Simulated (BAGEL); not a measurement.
# B2F4: B3LYP/6-31G(d) (density fitting with qzvpp-jkfit, spherical functions)

Aim: the energy change on altering one bond length of B2F4 at B3LYP/6-31G* (density fitting with qzvpp-jkfit, spherical functions), from 2 runs. 

The calculation is run with BAGEL 1.2.2.

12 further runs of the same task are left out: 12 set aside as unsound or not needed.

**1. The structure to begin with**

The species is B2F4 (6 atoms), meant as a singlet with charge 0. Geometry: relaxed at GFN2-xTB.

Bond lengths: B1–F2 1.316 Å, B1–F3 1.316 Å, B1–B4 1.718 Å, B4–F5 1.316 Å, B4–F6 1.316 Å. Angles: F2–B1–F3 112.5°, F2–B1–B4 123.7°, F3–B1–B4 123.7°, B1–B4–F5 123.7°, B1–B4–F6 123.8°, F5–B4–F6 112.5°.

**2. A single-point energy at B3LYP/6-31G(d) (density fitting with qzvpp-jkfit, spherical functions)**

The input, input.json:

```json
{ "bagel": [

{
  "title": "molecule",
  "basis": "6-31gs.json",
  "df_basis": "qzvpp-jkfit",
  "angstrom": true,
  "geometry": [
    { "atom": "B", "xyz": [      -0.399670,      -0.717120,      -0.252320 ] },
    { "atom": "F", "xyz": [       0.169780,      -1.653840,      -0.981170 ] },
    { "atom": "F", "xyz": [      -1.650490,      -0.999850,       0.044010 ] },
    { "atom": "B", "xyz": [       0.400090,       0.716480,       0.253290 ] },
    { "atom": "F", "xyz": [       0.417730,       1.829460,      -0.449240 ] },
    { "atom": "F", "xyz": [       1.062560,       0.824870,       1.385430 ] }
  ]
},

{ "title": "ks", "xc_func": "b3lyp" },

{ "title": "print", "file": "orbitals.molden", "orbitals": true }

]}
```

The basis set 6-31G* is read from a file made from the Basis Set Exchange's data (not shown).

On the command line:

```sh
$ BAGEL_NUM_THREADS=1 BAGEL input.json > input.out
```

The program printed:

```text
* using 1 threads per process

  ===============================================================
  ===============================================================

  *** Geometry ***

  { "atom" : "B", "xyz" : [     -0.755267,     -1.355160,     -0.476816 ] },
  { "atom" : "F", "xyz" : [      0.320838,     -3.125305,     -1.854143 ] },
  { "atom" : "F", "xyz" : [     -3.118974,     -1.889443,      0.083167 ] },
  { "atom" : "B", "xyz" : [      0.756061,      1.353951,      0.478649 ] },
  { "atom" : "F", "xyz" : [      0.789395,      3.457178,     -0.848941 ] },
  { "atom" : "F", "xyz" : [      2.007947,      1.558778,      2.618083 ] },

  Number of auxiliary basis functions:      458

  Since a DF basis is specified, we compute 2- and 3-index integrals:
    o Being stored without compression. Storage requirement is 0.026 GB

  Number of basis functions:       84
  Number of electrons      :       46

    * METHOD: MOLECULE                             0.21

  *** Kohn-Sham DFT ***

    * Removing 10743 points whose weight is below 1.00e-10
    * Grid points: 78693

  === Nuclear Repulsion ===
   203.2186267658

       - DIIS with orbital gradients will be used.

  === KS iteration (b3lyp / 6-31gs.json) ===
      0       -421.60603462          0.13680059           0.34
      1       -402.04954376          0.21531805           0.33
      2       -428.83921005          0.14201768           0.31
      3       -449.00433171          0.02094615           0.32
      4       -449.23980910          0.00939413           0.32
      5       -449.27593690          0.00487603           0.31
      6       -449.28436149          0.00175538           0.32
      7       -449.28538306          0.00064853           0.32
      8       -449.28554483          0.00013037           0.31
      9       -449.28554916          0.00008083           0.32
     10       -449.28555194          0.00000788           0.34
     11       -449.28555197          0.00000167           0.33
     12       -449.28555197          0.00000053           0.33
     13       -449.28555197          0.00000009           0.33
     14       -449.28555197          0.00000003           0.33
     15       -449.28555197          0.00000002           0.32
     16       -449.28555197          0.00000001           0.31
    * SCF iteration converged.

    * Permanent dipole moment:
           (   -0.000230,     0.000670,    -0.001236) a.u.

    * METHOD: KS                                   5.84

    * METHOD: PRINT                                0.01

  ===============================================================
```

Run time: 6.3 s. Hardware: 1 thread of Arm Neoverse V2, shared host; peak memory 0.33 GiB.

**3. The distorted shape at the same level**

The input, input.json:

```json
{ "bagel" : [

{
  "title" : "molecule",
  "basis" : "6-31gs.json",
  "df_basis" : "qzvpp-jkfit",
  "angstrom" : true,
  "geometry" : [
    { "atom" : "B", "xyz" : [       0.600984,      -0.490937,      -0.489383 ] },
    { "atom" : "F", "xyz" : [       1.170434,      -1.427657,      -1.218233 ] },
    { "atom" : "F", "xyz" : [      -1.650490,      -0.999850,       0.044010 ] },
    { "atom" : "B", "xyz" : [       1.400744,       0.942663,       0.016227 ] },
    { "atom" : "F", "xyz" : [       1.418384,       2.055643,      -0.686303 ] },
    { "atom" : "F", "xyz" : [       2.063214,       1.051053,       1.148367 ] }
  ]
},

{ "title" : "ks", "xc_func" : "b3lyp" },

{ "title" : "print", "file" : "orbitals.molden", "orbitals" : true }

]}
```

The basis set 6-31G* is read from a file made from the Basis Set Exchange's data (not shown).

On the command line:

```sh
$ BAGEL_NUM_THREADS=1 BAGEL input.json > input.out
```

The program printed:

```text
* using 1 threads per process

  ===============================================================
  ===============================================================

  *** Geometry ***

  { "atom" : "B", "xyz" : [      1.135695,     -0.927736,     -0.924800 ] },
  { "atom" : "F", "xyz" : [      2.211800,     -2.697881,     -2.302127 ] },
  { "atom" : "F", "xyz" : [     -3.118974,     -1.889443,      0.083167 ] },
  { "atom" : "B", "xyz" : [      2.647023,      1.781375,      0.030665 ] },
  { "atom" : "F", "xyz" : [      2.680357,      3.884602,     -1.296925 ] },
  { "atom" : "F", "xyz" : [      3.898909,      1.986202,      2.170099 ] },

  Number of auxiliary basis functions:      458

  Since a DF basis is specified, we compute 2- and 3-index integrals:
    o Being stored without compression. Storage requirement is 0.026 GB

  Number of basis functions:       84
  Number of electrons      :       46

    * METHOD: MOLECULE                             0.20

  *** Kohn-Sham DFT ***

    * Removing 9704 points whose weight is below 1.00e-10
    * Grid points: 79732

  === Nuclear Repulsion ===
   182.3388754685

       - DIIS with orbital gradients will be used.

  === KS iteration (b3lyp / 6-31gs.json) ===
      0       -418.76891679          0.13141588           0.32
      1       -374.72240804          0.23634452           0.31
      2       -279.58931920          0.19660405           0.31
      3       -327.67433484          0.18363496           0.30
      4       -422.82838481          0.12463214           0.31
      5       -431.33249154          0.09340241           0.31
      6       -438.96029125          0.14454715           0.31
      7       -441.39438670          0.11315040           0.31
      8       -447.51160225          0.04612003           0.31
      9       -446.82840792          0.07329855           0.31
     10       -448.79757090          0.02041838           0.30
     11       -441.65482246          0.10480302           0.31
     12       -449.08518948          0.00589194           0.31
     13       -449.09855557          0.00241332           0.32
     14       -449.10016714          0.00161041           0.31
     15       -449.10141776          0.00058477           0.31
     16       -449.10153622          0.00043997           0.31
     17       -449.10162824          0.00009185           0.30
     18       -449.10163162          0.00002371           0.31
     19       -449.10163194          0.00000443           0.31
     20       -449.10163194          0.00000497           0.32
     21       -449.10163195          0.00000127           0.31
     22       -449.10163195          0.00000019           0.31
     23       -449.10163195          0.00000007           0.32
     24       -449.10163195          0.00000004           0.31
     25       -449.10163195          0.00000004           0.31
     26       -449.10163195          0.00000001           0.31
     27       -449.10163195          0.00000001           0.33
    * SCF iteration converged.

    * Permanent dipole moment:
           (   -1.601577,    -0.370487,     0.373531) a.u.

    * METHOD: KS                                   9.06

    * METHOD: PRINT                                0.01

  ===============================================================
```

It took 9.6 s on 1 thread of Arm Neoverse V2, shared host; peak memory 0.34 GiB.

**4. Results**

At B3LYP/6-31G* (density fitting with qzvpp-jkfit, spherical functions):

```
                                                         quantity          value
                                        first shape: total energy  -449.28555 Eh
                                       first shape: dipole moment         0.00 D
                                         first shape: HOMO energy       -9.55 eV
                                         first shape: LUMO energy       -0.68 eV
                                       first shape: HOMO–LUMO gap        8.88 eV
                                    distorted shape: total energy  -449.10163 Eh
                                   distorted shape: dipole moment         4.28 D
                                     distorted shape: HOMO energy       -7.64 eV
                                     distorted shape: LUMO energy       -3.39 eV
                                   distorted shape: HOMO–LUMO gap        4.26 eV
energy change with the B1–F3 bond stretched from 1.316 to 2.369 Å       5.005 eV
```

In words: With the B1–F3 bond stretched from 1.316 to 2.369 Å the energy rises by 5.00 eV (115 kcal/mol). The first shape isn't relaxed at this level, so the change isn't measured from a minimum.
